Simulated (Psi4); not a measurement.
# C2H2N2Si (SMILES N#C[SiH2]C#N): a chain of runs, part 2 of 3

Psi4 1.11.

## 3. A structure relaxation at PBE0-D4/def2-TZVP (density fitting) (run 2)

The input, calc.dat:

```
memory 3300 MB

molecule {
  0 1
  N      0.057413    -2.479736     1.105268
  C      0.228884    -1.383556     0.723456
  Si     0.499377     0.349795     0.117707
  C     -0.971669     0.781398    -0.928561
  N     -1.902170     1.065473    -1.583814
  H      0.549863     1.282789     1.283667
  H      1.744649     0.403056    -0.706688
  symmetry c1
}

set basis def2-TZVP
set scf_type df
set geom_maxiter 80
set max_force_g_convergence 0.0002

e_tot, wfn = optimize("pbe0-d4", return_wfn=True)
```

Started as:

```
psi4 calc.dat calc.out -n 2
```

calc.out:

```text
Psi4 1.11 release

gradient() will perform analytic gradient computation.

   => Loading Basis Set <=

    Name: DEF2-TZVP
    Role: ORBITAL
    Keyword: BASIS

   => PBE0-D4(BJ,EEQ)ATM: Empirical Dispersion <=

        a1 =       0.400856
        a2 =       5.029288
       alp =      16.000000
        s6 =       1.000000
        s8 =       1.200655
        s9 =       1.000000
        ga =       3.000000
        gc =       2.000000
        wf =       6.000000

         ---------------------------------------------------------
                                   SCF
                              RKS Reference
                        2 Threads,   3147 MiB Core
         ---------------------------------------------------------

  ==> Geometry <==

    Molecular point group: c1
    Full point group: C1

    Geometry (in Angstrom), charge = 0, multiplicity = 1:

       Center              X                  Y                   Z               Mass
    ------------   -----------------  -----------------  -----------------  -----------------
         N            0.282565142390    -2.290163543643     1.169754382037    14.003074004430
         C            0.454036142390    -1.193983543643     0.787942382037    12.000000000000
         SI           0.724529142390     0.539367456357     0.182193382037    27.976926534650
         C           -0.746516857610     0.970970456357    -0.864074617963    12.000000000000
         N           -1.677017857610     1.255045456357    -1.519327617963    14.003074004430
         H            0.775015142390     1.472361456357     1.348153382037     1.007825032230
         H            1.969801142390     0.592628456357    -0.642201617963     1.007825032230

  Running in c1 symmetry.

  Rotational constants: A =      0.30171  B =      0.07602  C =      0.06211 [cm^-1]
  Rotational constants: A =   9044.91812  B =   2278.90205  C =   1861.92761 [MHz]
  Nuclear repulsion =  161.591402529920089

  Charge       = 0
  Multiplicity = 1
  Electrons    = 42
  Nalpha       = 21
  Nbeta        = 21

  ==> Algorithm <==

  SCF Algorithm Type is DF.
  DIIS enabled.
  MOM disabled.
  Fractional occupation disabled.
  Guess Type is SAD.
  Energy threshold   = 1.00e-08
  Density threshold  = 1.00e-08
  Integral threshold = 1.00e-12

  ==> Primary Basis <==

  Basis Set: DEF2-TZVP
    Blend: DEF2-TZVP
    Number of shells: 65
    Number of basis functions: 173
    Number of Cartesian functions: 198
    Spherical Harmonics?: true
    Max angular momentum: 3

  ==> DFT Potential <==

   => LibXC <=

    Version 7.1.2

   => Composite Functional: PBE0-D4BJEEQATM <=

    PBE0-d4bjeeqatm Hyb-GGA Exchange-Correlation Functional

    Deriv               =              1
    GGA                 =           TRUE
    Meta                =          FALSE

    Exchange Hybrid     =           TRUE
    MP2 Hybrid          =          FALSE

   => Exchange Functionals <=

    0.7500   Perdew, Burke & Ernzerhof

   => Exact (HF) Exchange <=

    0.2500               HF

   => Correlation Functionals <=

    1.0000   Perdew, Burke & Ernzerhof

   => LibXC Density Thresholds  <==

    XC_HYB_GGA_XC_PBEH:  1.00E-15

   => Molecular Quadrature <=

    Radial Scheme          =       TREUTLER
    Pruning Scheme         =           NONE
    Nuclear Scheme         =       TREUTLER

    Blocking Scheme        =         OCTREE
    BS radius alpha        =              1
    Pruning alpha          =              1
    Radial Points          =             75
    Spherical Points       =            302
    Total Points           =         151795
    Total Blocks           =           1194
    Max Points             =            256
    Max Functions          =            167
    Weights Tolerance      =       1.00E-15

   => Loading Basis Set <=

    Name: (DEF2-TZVP AUX)
    Role: JKFIT
    Keyword: DF_BASIS_SCF

  ==> Integral Setup <==

  DFHelper Memory: AOs need 0.107 GiB; user supplied 1.759 GiB.
  SCF_SUBTYPE=INCORE selected. In-core MEM_DF algorithm will be used.
  Using in-core AOs.

  ==> MemDFJK: Density-Fitted J/K Matrices <==

    J tasked:                   Yes
    K tasked:                   Yes
    wK tasked:                   No
    Memory [MiB]:              1800
    Algorithm:                 Core
    Schwarz Cutoff:           1E-12
    Mask sparsity (%):       5.1455
    Fitting Condition:        1E-10

   => Auxiliary Basis Set <=

  Basis Set: (DEF2-TZVP AUX)
    Blend: DEF2-UNIVERSAL-JKFIT
    Number of shells: 150
    Number of basis functions: 468
    Number of Cartesian functions: 559
    Spherical Harmonics?: true
    Max angular momentum: 4

  Cached 100.0% of DFT collocation blocks in 0.546 [GiB].

  Minimum eigenvalue in the overlap matrix is 5.3266586628E-04.
  Reciprocal condition number of the overlap matrix is 8.9278549115E-05.
    Using symmetric orthogonalization.

  ==> Pre-Iterations <==

  SCF Guess: Superposition of Atomic Densities via on-the-fly atomic UHF (no occupation information).

   -------------------------
    Irrep   Nso     Nmo
   -------------------------
     A        173     173
   -------------------------
    Total     173     173
   -------------------------

  ==> Iterations <==

                           Total Energy        Delta E     RMS |[F,P]|

[... 3 lines left out ...]
   @DF-RKS iter   3:  -476.02701264301930   -4.57033e-01   2.54566e-03 ADIIS/DIIS
[... 4 lines left out ...]
   @DF-RKS iter   8:  -476.11743680629968   -4.50366e-07   2.39735e-06 DIIS
[... 31 lines left out ...]
    Final Occupation by Irrep:
[... 12 lines left out ...]
    DFT Exchange-Correlation Energy =     -34.6819822077167430
[... 18 lines left out ...]
 Dipole Y            :         -1.0927404            1.9506304            0.8578901
[... 135 lines left out ...]
	   Step    Total Energy     Delta E     Max Force     RMS Force      Max Disp      RMS Disp   ~
[... 148 lines left out ...]
   @DF-RKS iter   1:  -476.11979826911698    5.58219e-02   1.20884e-04 ADIIS/DIIS
[... 4 lines left out ...]
   @DF-RKS iter   6:  -476.12008451358861   -5.95220e-08   4.43026e-07 DIIS
[... 10 lines left out ...]
    Final Occupation by Irrep:
[... 12 lines left out ...]
    DFT Exchange-Correlation Energy =     -34.7335170661253159
[... 18 lines left out ...]
 Dipole Y            :         -1.0591224            1.9145152            0.8553927
[... 104 lines left out ...]
	   Step    Total Energy     Delta E     Max Force     RMS Force      Max Disp      RMS Disp
[... 100 lines left out ...]
   @DF-RKS iter   1:  -476.12009628185115   -1.10852e-04   6.81628e-06 DIIS
[... 4 lines left out ...]
   @DF-RKS iter   6:  -476.12009764118835   -4.84135e-10   5.22731e-08 DIIS
[... 15 lines left out ...]
  @DF-RKS Final Energy:  -476.12009764122672
[... 7 lines left out ...]
    Empirical Dispersion Energy =          -0.0045617367764854
[... 18 lines left out ...]
 Dipole Z            :         -0.3629982            0.6561861            0.2931879
[... 105 lines left out ...]
	  Convergence Criteria              o    2.00e-04 *             o             o             o
[... 110 lines left out ...]
   @DF-RKS iter   2:  -476.12010540844324   -2.76000e-06   4.39103e-06 DIIS
[... 4 lines left out ...]
   @DF-RKS iter   7:  -476.12010578174841   -2.73644e-10   6.75628e-08 DIIS
[... 15 lines left out ...]
  @DF-RKS Final Energy:  -476.12010578180860
[... 7 lines left out ...]
    Empirical Dispersion Energy =          -0.0045581251431824
[... 18 lines left out ...]
 Dipole Z            :         -0.3607657            0.6540374            0.2932717
[... 105 lines left out ...]
	  Convergence Criteria              o    2.00e-04 *             o             o             o
[... 110 lines left out ...]
   @DF-RKS iter   2:  -476.12011015859889   -1.26606e-07   4.99193e-06 DIIS
[... 4 lines left out ...]
   @DF-RKS iter   7:  -476.12011050504782   -4.26326e-12   8.34967e-09 DIIS
[... 18 lines left out ...]
    One-Electron Energy =                -977.0770924015224637
[... 4 lines left out ...]
    Total Energy =                       -476.1201105050478191
[... 113 lines left out ...]
	                                 ==> Convergence Check <==
[... 115 lines left out ...]
                           Total Energy        Delta E     RMS |[F,P]|
[... 5 lines left out ...]
   @DF-RKS iter   4:  -476.12011300758809   -3.59245e-07   1.19395e-06 DIIS
[... 4 lines left out ...]
  Energy and wave function converged.
[... 18 lines left out ...]
    Two-Electron Energy =                 372.0517221304771738
[... 18 lines left out ...]
 Dipole X            :         -1.4018272            2.5238123            1.1219851
[... 100 lines left out ...]
	Measures of convergence in internal coordinates in au.
[... 104 lines left out ...]
   @DF-RKS iter   0:  -476.11997883695898   -4.76120e+02   4.93238e-05
[... 4 lines left out ...]
   @DF-RKS iter   5:  -476.12011372041781   -5.19594e-09   7.74617e-08 DIIS
[... 10 lines left out ...]
    Final Occupation by Irrep:
[... 12 lines left out ...]
    DFT Exchange-Correlation Energy =     -34.7335489706990188
[... 18 lines left out ...]
 Dipole Y            :         -1.0529349            1.8965980            0.8436631
[... 104 lines left out ...]
	   Step    Total Energy     Delta E     Max Force     RMS Force      Max Disp      RMS Disp
[... 111 lines left out ...]
   @DF-RKS iter   1:  -476.12011405107557    1.08937e-05   1.49942e-06 DIIS
[... 4 lines left out ...]
   @DF-RKS iter   6:  -476.12011412570894   -5.95719e-11   9.02809e-09 DIIS
[... 39 lines left out ...]
    One-Electron Energy =                -977.0382527168824254
[... 4 lines left out ...]
    Total Energy =                       -476.1201141257089375
[... 1 line left out ...]
Computation Completed

Properties will be evaluated at   0.000000,   0.000000,   0.000000 [a0]

Properties computed using the SCF density matrix

 Multipole Moments:

 ------------------------------------------------------------------------------------
     Multipole            Electronic (a.u.)      Nuclear  (a.u.)        Total (a.u.)
 ------------------------------------------------------------------------------------

 L = 1.  Multiply by 2.5417464519 to convert [e a0] to [Debye]
 Dipole X            :         -1.4027366            2.5263298            1.1235932
 Dipole Y            :         -1.0525721            1.8955689            0.8429968
 Dipole Z            :         -0.3631511            0.6532517            0.2901006
 Magnitude           :                                                    1.4343165

 ------------------------------------------------------------------------------------

	total time  =          4 seconds =       0.07 minutes

         ------------------------------------------------------------
                                   SCF GRAD
         ------------------------------------------------------------

  ==> Geometry <==

    Molecular point group: c1
    Full point group: C1

    Geometry (in Angstrom), charge = 0, multiplicity = 1:

       Center              X                  Y                   Z               Mass
    ------------   -----------------  -----------------  -----------------  -----------------
         N            0.307959625181    -2.266022592953     1.170240856550    14.003074004430
         C            0.443367927686    -1.190715629445     0.782332373344    12.000000000000
         SI           0.703546333720     0.527869150843     0.181803726946    27.976926534650
         C           -0.747213232252     0.962635149676    -0.861334490712    12.000000000000
         N           -1.645678819828     1.262420572133    -1.515538043052    14.003074004430
         H            0.752931442319     1.439337508966     1.339156976355     1.007825032230
         H            1.921402252693     0.567283291313    -0.647630243301     1.007825032230

  Nuclear repulsion =  163.596672847525184

   => Molecular Quadrature <=

    Radial Scheme          =       TREUTLER
    Pruning Scheme         =           NONE
    Nuclear Scheme         =       TREUTLER

    Blocking Scheme        =         OCTREE
    BS radius alpha        =              1
    Pruning alpha          =              1
    Radial Points          =             75
    Spherical Points       =            302
    Total Points           =         151719
    Total Blocks           =           1192
    Max Points             =            256
    Max Functions          =            167
    Weights Tolerance      =       1.00E-15

  -Total Gradient:
     Atom            X                  Y                   Z
    ------   -----------------  -----------------  -----------------
       1        0.000003245008    -0.000007473088    -0.000067982025
       2       -0.000044653165    -0.000003954040     0.000092750554
       3       -0.000043283419    -0.000026437122     0.000004003469
       4        0.000041657408    -0.000009396706    -0.000129068675
       5       -0.000043560564    -0.000016477928     0.000078956731
       6       -0.000026826217    -0.000014633223     0.000000576311
       7       -0.000019251554    -0.000021059937    -0.000013564241

	total time  =          3 seconds =       0.05 minutes

    			-----------------------------------------

    			 OPTKING 3.0: for geometry optimizations

    			        with contributions from

    			-----------------------------------------

	                            ===> Fragment 1 <==

	 Z (Atomic Numbers)          Masses                          Geom
	       7.000000            14.003074          0.58195935 -4.28216209  2.21143472
	       6.000000            12.000000          0.83784396 -2.25012643  1.47839392
	      14.000000            27.976927          1.32950989  0.99752813  0.34355925
	       6.000000            12.000000         -1.41202837  1.81911679 -1.62768629
	       7.000000            14.003074         -3.10988226  2.38562914 -2.86395183
	       1.000000             1.007825          1.42283422  2.71995369  2.53063992
	       1.000000             1.007825          3.63092403  1.07201006 -1.22384379

	 - Coordinate -           - BOHR/RAD -       - ANG/DEG -
	 R(1,2)           =         2.175315           1.151127
	 R(2,3)           =         3.475176           1.838984
	 R(3,4)           =         3.475176           1.838984
[... 12 lines of this table left out ...]
	 B(6,3,7)         =         1.979706         113.428815

	        --- Internal Coordinate Step in ANG or DEG, aJ/ANG or AJ/DEG ---
	-------------------------------------------------------------------------------
	           Coordinate      Previous         Force          Change          New
	           ----------      --------        ------          ------        ------
	               R(1,2)       1.15113        0.00025       -0.00000       1.15113
	               R(2,3)       1.83898        0.00003        0.00000       1.83899
	               R(3,4)       1.83898        0.00004        0.00000       1.83899
[... 12 lines of this table left out ...]
	             B(6,3,7)     113.42881       -0.00000        0.00571     113.43453
	-------------------------------------------------------------------------------

	                                 ==> Convergence Check <==

	Measures of convergence in internal coordinates in au.

	Criteria marked as inactive (o), active & met (*), and active & unmet ( ).

	----------------------------------------------------------------------------------------------
	   Step    Total Energy     Delta E     Max Force     RMS Force      Max Disp      RMS Disp
	----------------------------------------------------------------------------------------------
	  Convergence Criteria              o    2.00e-04 *             o             o             o
	----------------------------------------------------------------------------------------------
	     8    -476.12011413   -4.05e-07 o    1.76e-04 *    5.67e-05 o    6.08e-04 o    2.14e-04 o  ~
	----------------------------------------------------------------------------------------------

Next Geometry in Ang
	Fragment 1 (Ang)

	    N   0.3082123901  -2.2659908357   1.1706596978
	    C   0.4434533479  -1.1908407509   0.7822633445
	   Si   0.7034261579   0.5277981793   0.1817925687
	    C  -0.7473701616   0.9627640869  -0.8612140663
	    N  -1.6454183797   1.2627083687  -1.5159143237
	    H   0.7529160471   1.4390029868   1.3393255382
	    H   1.9210961279   0.5673654154  -0.6478816031

    Final optimized geometry and variables:
    Molecular point group: c1
    Full point group: C1

    Geometry (in Angstrom), charge = 0, multiplicity = 1:

    N            0.307959625181    -2.266022592953     1.170240856550
    C            0.443367927686    -1.190715629445     0.782332373344
    SI           0.703546333720     0.527869150843     0.181803726946
    C           -0.747213232252     0.962635149676    -0.861334490712
    N           -1.645678819828     1.262420572133    -1.515538043052
    H            0.752931442319     1.439337508966     1.339156976355
    H            1.921402252693     0.567283291313    -0.647630243301

    Psi4 run time: 0:01:14.97

[set-up sections that repeat, and orbital energies of the middle runs, are left out above]
```

The script printed:

```text
Optimizer: Optimization complete!
```

Wall time 77 s (2 threads of AMD EPYC 7R43 (Zen 3), shared host); peak memory 1 GiB.

Step by step:

```tsv
step	energy from the first frame kept (eV)	largest force (eV/Å)
0	0.0000	2.5627
1	-0.0720	0.0412
2	-0.0724	0.0275
3	-0.0726	0.0390
4	-0.0728	0.0183
5	-0.0728	0.0142
6	-0.0728	0.0070
7	-0.0729	0.0070
```

After the run. Bond lengths: N1–C2 1.151 Å, C2–Si3 1.839 Å, Si3–C4 1.839 Å, C4–N5 1.151 Å, Si3–H6 1.474 Å, Si3–H7 1.474 Å. Angles: N1–C2–Si3 178.5°, C2–Si3–C4 107.1°, Si3–C4–N5 178.5°, C2–Si3–H6 109.0°, C2–Si3–H7 109.0°, C4–Si3–H6 109.0°, C4–Si3–H7 109.0°, H6–Si3–H7 113.4°.

## 4. Vibrational wavenumbers at PBE0-D4/def2-TZVP (density fitting) (run 3)

The input, job.in:

```
memory 3300 MB

molecule {
  0 1
  N      0.082807    -2.455595     1.105754
  C      0.218216    -1.380288     0.717846
  Si     0.478394     0.338297     0.117317
  C     -0.972365     0.773063    -0.925821
  N     -1.870831     1.072848    -1.580024
  H      0.527779     1.249765     1.274671
  H      1.696250     0.377711    -0.712117
  symmetry c1
}

set globals {
  basis def2-TZVP
  reference rks
  scf_type df
  rotational_symmetry_number 2
}

freq('pbe0-d4')
```

Started as:

```
psi4 job.in job.out -n 2
```

job.out, shortened:

```text
[...]
  Running in c1 symmetry.
[...]
  Nuclear repulsion =  163.596681698475066
[...]
  Multiplicity = 1
[...]
  Nalpha       = 21
  Nbeta        = 21
[...]
    Number of basis functions: 173
[...]
   @DF-RKS iter   1:  -475.88263877043391   -7.88196e-01   4.29684e-03 DIIS/ADIIS
[...]
   @DF-RKS iter  11:  -476.12011275889120   -1.14255e-11   1.59742e-09 DIIS
[...]
  @DF-RKS Final Energy:  -476.12011275889120
   => Energetics <=
    Nuclear Repulsion Energy =            163.5861426054579795
    One-Electron Energy =                -977.0168719776183934
    Two-Electron Energy =                 372.0482813665026924
    DFT Exchange-Correlation Energy =     -34.7331093430397715
    Empirical Dispersion Energy =          -0.0045554101937608
    VV10 Nonlocal Energy =                  0.0000000000000000
    Total Energy =                       -476.1201127588911959
[...]
  ==> Harmonic Vibrational Analysis <==
[...]
  Freq [cm^-1]                 102.9133            243.1114            262.9994
[...]
  Freq [cm^-1]                 266.1595            409.6364            598.1948
[...]
  Freq [cm^-1]                 616.7958            644.8600            729.3483
[...]
  Freq [cm^-1]                 844.0162            927.1572           2289.2625
[...]
```

Standard output:

```text
Warning: used thermodynamics relations inappropriate for low-frequency modes: ['102.9133' '243.1114' '262.9994' '266.1595' '409.6364' '598.1948'
 '616.7958']
```

It took 8 min on 2 threads of AMD EPYC 7R43 (Zen 3), shared host; peak memory 1.2 GiB.

Runs 4 to 9 aren't shown in full; the table further down has their settings and results.

(Part 2 of 3 ends here.)
